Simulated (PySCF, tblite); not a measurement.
**C₇H₁₂BN: geometry, infrared bands and NMR shifts**

What infrared bands and NMR shifts should C₇H₁₂BN (`[BH3-][NH2+]c1ccccc1C`) show?

Computed with tblite 0.8.0 and PySCF 2.14.0, with density-fitted response routines of our own, on a single molecule in the gas phase. Atoms count from 0, in the outputs and in this text.

**1. The starting structure**

21 atoms, charge 0, multiplicity 1; geometry from: force field or distance geometry start.

Bonds of the start (Å): B0–N1 1.51, N1–C2 1.41, C2–C3 1.37, C3–C4 1.40, C4–C5 1.39, C5–C6 1.39, C6–C7 1.40, C7–C8 1.49, C7–C2 1.40, B0–H9 1.20, B0–H10 1.20, B0–H11 1.17, N1–H12 1.07, N1–H13 1.06, C3–H14 1.08, C4–H15 1.09, C5–H16 1.08, C6–H17 1.08, C8–H18 1.11, C8–H19 1.12, C8–H20 1.10.

**2. Relaxing the molecule with GFN2-xTB**

The job: settings as JSON, then the geometry in Å.

```
{"job": {"kind": "relax", "xc": "GFN2-xTB", "basis": "xTB"}, "charge": 0, "multiplicity": 1}
B      2.580600     0.120800    -0.689000
N      1.440700     0.640400     0.149000
C      0.270900    -0.145800     0.156600
C      0.263400    -1.513800     0.114300
C     -0.913000    -2.271600     0.125300
C     -2.115800    -1.575800     0.142300
C     -2.154400    -0.190700     0.172100
C     -0.953700     0.523600     0.184000
C     -1.044000     2.006900     0.214600
H      3.596800     0.486100    -0.156900
H      2.555100     0.696500    -1.741100
H      2.680400    -1.038600    -0.787700
H      1.780900     0.733100     1.162300
H      1.140500     1.612800    -0.129600
H      1.181400    -2.085100     0.103200
H     -0.875200    -3.358200     0.105700
H     -3.055100    -2.104200     0.145800
H     -3.124200     0.290800     0.196100
H     -0.663300     2.437300    -0.735000
H     -2.127100     2.275200     0.233500
H     -0.473900     2.477400     1.034000
```

Command:

```
$ OMP_NUM_THREADS=1 python probes_run.py task.json out
```

The driver reads the jobs from task.json and runs them one after another.

The log of the run:

```text
step      E/eV     max force
  0    -686.59869    3.277
  1    -686.90651    1.361
  2    -686.99090    0.783
  3    -687.04402    0.560
  4    -687.07028    0.435
  5    -687.09105    0.317
  6    -687.10622    0.268
  7    -687.11632    0.281
  8    -687.12460    0.224
  9    -687.13300    0.251
 10    -687.14059    0.207
 11    -687.14640    0.170
 12    -687.15047    0.131
 13    -687.15379    0.141
 14    -687.15697    0.128
 15    -687.15981    0.114
 16    -687.16240    0.128
 17    -687.16491    0.140
 18    -687.16754    0.141
 19    -687.17048    0.147
 20    -687.17386    0.164
 21    -687.17773    0.154
 22    -687.18184    0.184
 23    -687.18555    0.170
 24    -687.18886    0.175
 25    -687.19250    0.159
 26    -687.19671    0.128
 27    -687.20095    0.127
 28    -687.20465    0.127
 29    -687.20784    0.168
 30    -687.21103    0.161
 31    -687.21476    0.150
 32    -687.21862    0.192
 33    -687.22242    0.200
 34    -687.22733    0.189
 35    -687.23553    0.204
 36    -687.23957    0.149
 37    -687.24574    0.141
 38    -687.24969    0.159
 39    -687.25444    0.200
 40    -687.25976    0.259
 41    -687.26488    0.239
 42    -687.26983    0.178
 43    -687.27402    0.144
 44    -687.27913    0.179
 45    -687.28496    0.173
 46    -687.28985    0.145
 47    -687.29303    0.119
 48    -687.29530    0.141
 49    -687.29782    0.135
 50    -687.30080    0.117
 51    -687.30509    0.101
 52    -687.30673    0.101
 53    -687.30932    0.080
 54    -687.31068    0.074
 55    -687.31170    0.063
 56    -687.31269    0.077
 57    -687.31410    0.085
 58    -687.31554    0.100
 59    -687.31655    0.065
 60    -687.31722    0.060
 61    -687.31782    0.055
 62    -687.31863    0.069
 63    -687.31936    0.072
 64    -687.32006    0.066
 65    -687.32082    0.078
 66    -687.32180    0.073
 67    -687.32292    0.075
 68    -687.32397    0.081
 69    -687.32485    0.075
 70    -687.32568    0.059
 71    -687.32663    0.066
 72    -687.32776    0.089
 73    -687.32912    0.104
 74    -687.33077    0.107
 75    -687.33260    0.080
 76    -687.33429    0.076
 77    -687.33554    0.070
 78    -687.33642    0.070
 79    -687.33717    0.063
 80    -687.33786    0.051
 81    -687.33845    0.044
 82    -687.33895    0.055
 83    -687.33941    0.057
 84    -687.33989    0.047
 85    -687.34042    0.053
 86    -687.34084    0.047
 87    -687.34136    0.049
 88    -687.34202    0.052
 89    -687.34260    0.047
 90    -687.34309    0.045
 91    -687.34354    0.041
 92    -687.34395    0.050
 93    -687.34441    0.050
 94    -687.34490    0.049
 95    -687.34534    0.049
 96    -687.34564    0.042
 97    -687.34591    0.043
 98    -687.34624    0.042
 99    -687.34670    0.053
100    -687.34720    0.043
101    -687.34759    0.035
102    -687.34784    0.026
103    -687.34802    0.024
104    -687.34814    0.020
105    -687.34822    0.021
106    -687.34828    0.015
107    -687.34832    0.015
108    -687.34834    0.015
109    -687.34836    0.010
```

Along the way: (not every step is listed)

```csv
step,energy from step 0 (eV),largest force (eV/Å)
0,0.0000,3.2767
1,-0.3078,1.3608
2,-0.3922,0.7829
3,-0.4453,0.5600
4,-0.4716,0.4349
5,-0.4924,0.3169
6,-0.5075,0.2679
7,-0.5176,0.2805
8,-0.5259,0.2239
17,-0.5662,0.1403
26,-0.5980,0.1281
35,-0.6368,0.2043
44,-0.6804,0.1794
53,-0.7106,0.0805
62,-0.7199,0.0695
71,-0.7279,0.0661
80,-0.7392,0.0506
89,-0.7439,0.0470
98,-0.7475,0.0420
104,-0.7494,0.0204
105,-0.7495,0.0214
106,-0.7496,0.0146
107,-0.7496,0.0150
108,-0.7496,0.0153
109,-0.7497,0.0100
```

Distances of close pairs at the start and the end, largest changes first:

| bond | before (Å) | after (Å) | change (Å) |
| --- | --- | --- | --- |
| B0–N1 | 1.507 | 1.679 | +0.172 |
| N1–H12 | 1.073 | 1.015 | -0.058 |
| N1–H13 | 1.055 | 1.015 | -0.041 |
| C8–H19 | 1.116 | 1.087 | -0.029 |
| B0–H11 | 1.168 | 1.189 | +0.021 |
| C8–H18 | 1.110 | 1.089 | -0.021 |
| C2–C3 | 1.369 | 1.387 | +0.018 |
| N1–C2 | 1.409 | 1.427 | +0.017 |

The end geometry stands in the next job.

**3. Infrared spectrum with GFN2-xTB**

The job: settings as JSON, then the geometry in Å.

```
{"job": {"kind": "ir", "xc": "GFN2-xTB", "basis": "xTB"}, "charge": 0, "multiplicity": 1}
B      2.368590     0.523063    -0.935404
N      1.515294     0.406181     0.505695
C      0.257069    -0.253985     0.379337
C      0.209155    -1.636649     0.472074
C     -0.988913    -2.307957     0.310767
C     -2.146405    -1.592260     0.060665
C     -2.097040    -0.212413    -0.028427
C     -0.902939     0.479029     0.126232
C     -0.857913     1.974359     0.025636
H      3.347975     1.135046    -0.638672
H      1.667920     1.104659    -1.701015
H      2.594774    -0.595110    -1.269479
H      2.143505    -0.104173     1.117433
H      1.407487     1.362138     0.827864
H      1.121114    -2.184908     0.657863
H     -1.016960    -3.384428     0.381577
H     -3.086172    -2.107490    -0.067640
H     -3.002780     0.343011    -0.223851
H     -0.118321     2.280280    -0.713163
H     -1.827397     2.363530    -0.273962
H     -0.596965     2.425021     0.985998
```

The log of the run:

```text
mode    cm-1     km/mol
  1     106.1     18.82
  2     117.2     13.38
  3     139.1      0.67
  4     188.5      1.21
  5     193.2      6.88
  6     279.3      3.21
  7     308.6      7.12
  8     398.7      4.98
  9     423.1      6.31
 10     475.8      9.96
 11     506.7      6.28
 12     557.0      2.01
 13     611.1     52.48
 14     634.6      5.02
 15     671.4      0.73
 16     772.6      4.67
 17     780.3     33.87
 18     817.5     12.30
 19     876.7      0.11
 20     907.2     16.66
 21     914.1      8.88
 22     926.4      0.75
 23     950.2     59.84
 24    1005.0      4.84
 25    1031.0      4.80
 26    1059.5      1.11
 27    1079.0    222.44
 28    1102.1      1.96
 29    1135.4    123.75
 30    1151.9    168.39
 31    1181.5      0.14
 32    1206.9      7.09
 33    1247.5     42.41
 34    1254.4     47.09
 35    1271.0      5.81
 36    1276.2     24.46
 37    1330.7      0.10
 38    1399.8      7.60
 39    1439.8      2.67
 40    1475.4     47.74
 41    1487.5      5.38
 42    1489.6     38.34
 43    1499.9     23.06
 44    1591.5     14.32
 45    1608.4      6.06
 46    2441.5    349.31
 47    2467.6    237.35
 48    2485.8    134.52
 49    2972.3     37.02
 50    3017.6      3.83
 51    3052.4     16.01
 52    3079.6     18.64
 53    3081.3      6.86
 54    3090.9     50.54
 55    3101.6     44.19
 56    3385.7      6.82
 57    3406.8     11.46
```

The strongest bands and the atoms that carry them (share of the mass-weighted mode):

```
cm⁻¹  km/mol                                 atoms
 611    52.5                      N1 35 %, B0 33 %
 950    59.8  H11 31 %, H10 29 %, B0 14 %, N1 13 %
1079   222.4           H12 47 %, H13 30 %, N1 14 %
1135   123.8                                      
1152   168.4           H9 22 %, H10 20 %, H11 18 %
2442   349.3                               H9 87 %
2468   237.3                    H10 70 %, H11 19 %
2486   134.5                    H11 74 %, H10 19 %
```

**4. Chemical shifts: PBE0/pcSseg-1**

Same as in step 3 but for these lines:

```diff
@@ -1,2 +1,2 @@
-{"job": {"kind": "ir", "xc": "GFN2-xTB", "basis": "xTB"}, "charge": 0, "multiplicity": 1}
+{"job": {"kind": "nmr", "xc": "PBE0", "basis": "pcSseg-1"}, "charge": 0, "multiplicity": 1}
 B      2.368590     0.523063    -0.935404
```

With the program's defaults for keys left out, this is: GIAO PBE0/pcSseg-1 NMR shielding, non-relativistic, gas phase.

The log of the run:

```text
coarse grid: 17192 points
cycle   1  E = -352.9625397150  dE =  1.384e+00  |g| = 4.977e-01  |ddm| = 4.281e+00
cycle   2  E = -352.9646115428  dE = -2.072e-03  |g| = 5.256e-01  |ddm| = 1.305e+00
cycle   3  E = -353.0363000827  dE = -7.169e-02  |g| = 1.239e-01  |ddm| = 6.390e-01
cycle   4  E = -353.0399466657  dE = -3.647e-03  |g| = 4.257e-02  |ddm| = 1.642e-01
cycle   5  E = -353.0404311166  dE = -4.845e-04  |g| = 1.051e-02  |ddm| = 6.000e-02
cycle   6  E = -353.0404570433  dE = -2.593e-05  |g| = 3.505e-03  |ddm| = 1.304e-02
cycle   7  E = -353.0404599607  dE = -2.917e-06  |g| = 6.400e-04  |ddm| = 3.603e-03
final grid: 165120 points
cycle   8  E = -353.0910022526  dE = -7.959e-05  |g| = 9.236e-03  |ddm| = 6.846e-02
cycle   9  E = -353.0910023887  dE = -1.361e-07  |g| = 9.450e-03  |ddm| = 2.012e-02
cycle  10  E = -353.0910250892  dE = -2.270e-05  |g| = 1.009e-03  |ddm| = 1.016e-02
cycle  11  E = -353.0910252910  dE = -2.017e-07  |g| = 4.251e-04  |ddm| = 1.373e-03
cycle  12  E = -353.0910253347  dE = -4.375e-08  |g| = 1.177e-04  |ddm| = 4.777e-04
cycle  13  E = -353.0910253381  dE = -3.410e-09  |g| = 3.731e-05  |ddm| = 1.388e-04
cycle  14  E = -353.0910253385  dE = -3.190e-10  |g| = 7.736e-06  |ddm| = 4.175e-05
converged SCF energy = -353.0910253385

GIAO shielding tensors (ppm)
atom      isotropic    diamagn.    paramagn.     s11        s22        s33       span
  0 B      119.090     189.320     -70.229     98.765    105.232    153.274     54.509
  1 N      193.469     322.690    -129.221    169.248    186.941    224.220     54.972
  2 C       41.664     256.320    -214.655    -55.538     36.666    143.864    199.402
  3 C       60.889     252.594    -191.705    -34.504     48.792    168.379    202.882
  4 C       53.919     254.618    -200.699    -53.736     38.573    176.922    230.658
  5 C       54.566     254.984    -200.418    -54.149     40.335    177.511    231.660
  6 C       50.394     251.278    -200.883    -53.397     46.031    158.550    211.946
  7 C       53.756     261.021    -207.265    -34.184     21.152    174.299    208.482
  8 C      168.081     247.854     -79.773    155.955    160.110    188.178     32.223
  9 H       29.400      29.959      -0.559     26.400     27.142     34.657      8.257
 10 H       29.466      30.793      -1.327     25.495     28.065     34.839      9.344
 11 H       29.508      30.800      -1.292     25.937     28.055     34.533      8.595
 12 H       27.037      32.815      -5.779     21.135     24.038     35.938     14.803
 13 H       26.921      34.370      -7.448     20.422     26.071     34.272     13.849
 14 H       24.475      32.715      -8.240     20.580     23.834     29.012      8.433
 15 H       24.159      30.019      -5.860     20.672     24.985     26.819      6.147
 16 H       24.247      29.796      -5.550     20.855     25.143     26.742      5.886
 17 H       24.191      32.093      -7.902     20.336     23.833     28.405      8.069
 18 H       28.654      30.221      -1.567     22.920     29.145     33.897     10.977
 19 H       29.380      29.717      -0.337     24.020     28.506     35.614     11.594
 20 H       29.539      29.787      -0.248     24.842     28.152     35.624     10.782
```

Wall time 65 s (1 thread of Arm Neoverse N1, shared host); peak memory 1 GiB.

Shifts follow as δ = σ(reference) − σ, with reference shieldings (ppm) from runs at the same level and on the same kind of geometry: ¹H TMS 31.72, ¹³C TMS 186.9, ¹⁵N NH3 267.7, ¹¹B BF3·OEt2 100.1. The references are single molecules in the gas phase, so shifts against H2O, NH3 or PH3 are not on the usual liquid scales. Atoms listed in one row are averaged.

| atoms | environment | σ (ppm) | δ (ppm) | δ scaled to CDCl3 |
| --- | --- | --- | --- | --- |
| C2 | aromatic carbon bearing nitrogen | 41.7 | 145.3 | 139.9 |
| C6 | aromatic CH | 50.4 | 136.5 | 131.3 |
| C7 | substituted aromatic carbon | 53.8 | 133.2 | 128.1 |
| C4 | aromatic CH | 53.9 | 133.0 | 127.9 |
| C5 | aromatic CH | 54.6 | 132.4 | 127.3 |
| C3 | aromatic CH | 60.9 | 126.0 | 121.1 |
| C8 | methyl carbon on an aromatic ring | 168.1 | 18.8 | 16.5 |
| H15 | hydrogen on an aromatic CH | 24.16 | 7.56 | 7.23 |
| H17 | hydrogen on an aromatic CH | 24.19 | 7.53 | 7.20 |
| H16 | hydrogen on an aromatic CH | 24.25 | 7.47 | 7.15 |
| H14 | hydrogen on an aromatic CH | 24.48 | 7.24 | 6.93 |
| H12, H13 | hydrogen on a donor nitrogen of a Lewis adduct | 26.98 | 4.74 | – |
| H18, H19, H20 | hydrogen on a methyl carbon on an aromatic ring | 29.19 | 2.53 | 2.49 |
| H9, H10, H11 | hydrogen on a boron bonded to N | 29.46 | 2.26 | – |
| B0 | boron bonded to N, 3 H | 119.1 | -19.0 | – |
| N1 | donor nitrogen of a Lewis adduct | 193.5 | 74.3 | – |

The scaled column applies a straight-line fit of computed shieldings to shifts measured in CDCl3 (root-mean-square error 0.16 ppm for H, 1.9 ppm for C).

The run also stored atomic charges by several schemes (e):

| atoms | Mulliken | IAO | Hirshfeld | ESP fit |
| --- | --- | --- | --- | --- |
| B0 | -0.10 | -0.39 | -0.09 | 0.04 |
| N1 | -0.42 | -0.28 | -0.04 | -0.30 |
| C2 | 0.07 | 0.09 | 0.06 | -0.16 |
| C3 | -0.01 | -0.17 | -0.05 | -0.11 |
| C4 | -0.06 | -0.15 | -0.04 | -0.22 |
| C5 | -0.05 | -0.15 | -0.05 | -0.07 |
| C6 | -0.05 | -0.15 | -0.05 | -0.35 |
| C7 | -0.26 | 0.00 | 0.01 | 0.41 |
| C8 | -0.16 | -0.43 | -0.11 | -0.57 |

Mayer bond orders: B0–N1 0.57, N1–C2 0.96, C2–C3 1.42, C3–C4 1.45, C4–C5 1.43, C5–C6 1.45, C6–C7 1.45, C7–C8 1.07, C7–C2 1.35.

Ring of atoms C2, C3, C4, C5, C6, C7: NICS(0) -9.5, NICS(1) -11.4, NICS(1)zz -27.8 ppm.

**5. Outcome**

| quantity | value |
| --- | --- |
| strongest single infrared mode (GFN2-xTB) | 2442 cm⁻¹, 349 km/mol |
| zero-point energy (GFN2-xTB) | 109.3 kcal/mol |
| ¹³C shifts against TMS (PBE0/pcSseg-1) | 145.3, 136.5, 133.2, 133.0, 132.4, 126.0, 18.8 ppm |
| ¹H shifts against TMS (PBE0/pcSseg-1) | 7.56, 7.53, 7.47, 7.24, 4.74, 2.53, 2.26 ppm |
| ¹¹B shifts against BF3·OEt2 (PBE0/pcSseg-1) | -19.0 ppm |
| ¹⁵N shifts against NH3 (PBE0/pcSseg-1) | 74.3 ppm |

What this shows: Over 109 steps the energy fell by 0.750 eV; of the bonded pairs, B0–N1 changed most, 1.507 to 1.679 Å. No mode is imaginary among the 57: a minimum at this level. The strongest single mode, at 2442 cm⁻¹, moves mainly H9. GFN2-xTB is a fitted tight-binding method: band positions and strengths are rough. Its intensities can rank the bands wrongly. NICS(1)zz of -28 ppm above the planar ring from C2 marks a diatropic (aromatic) ring current.
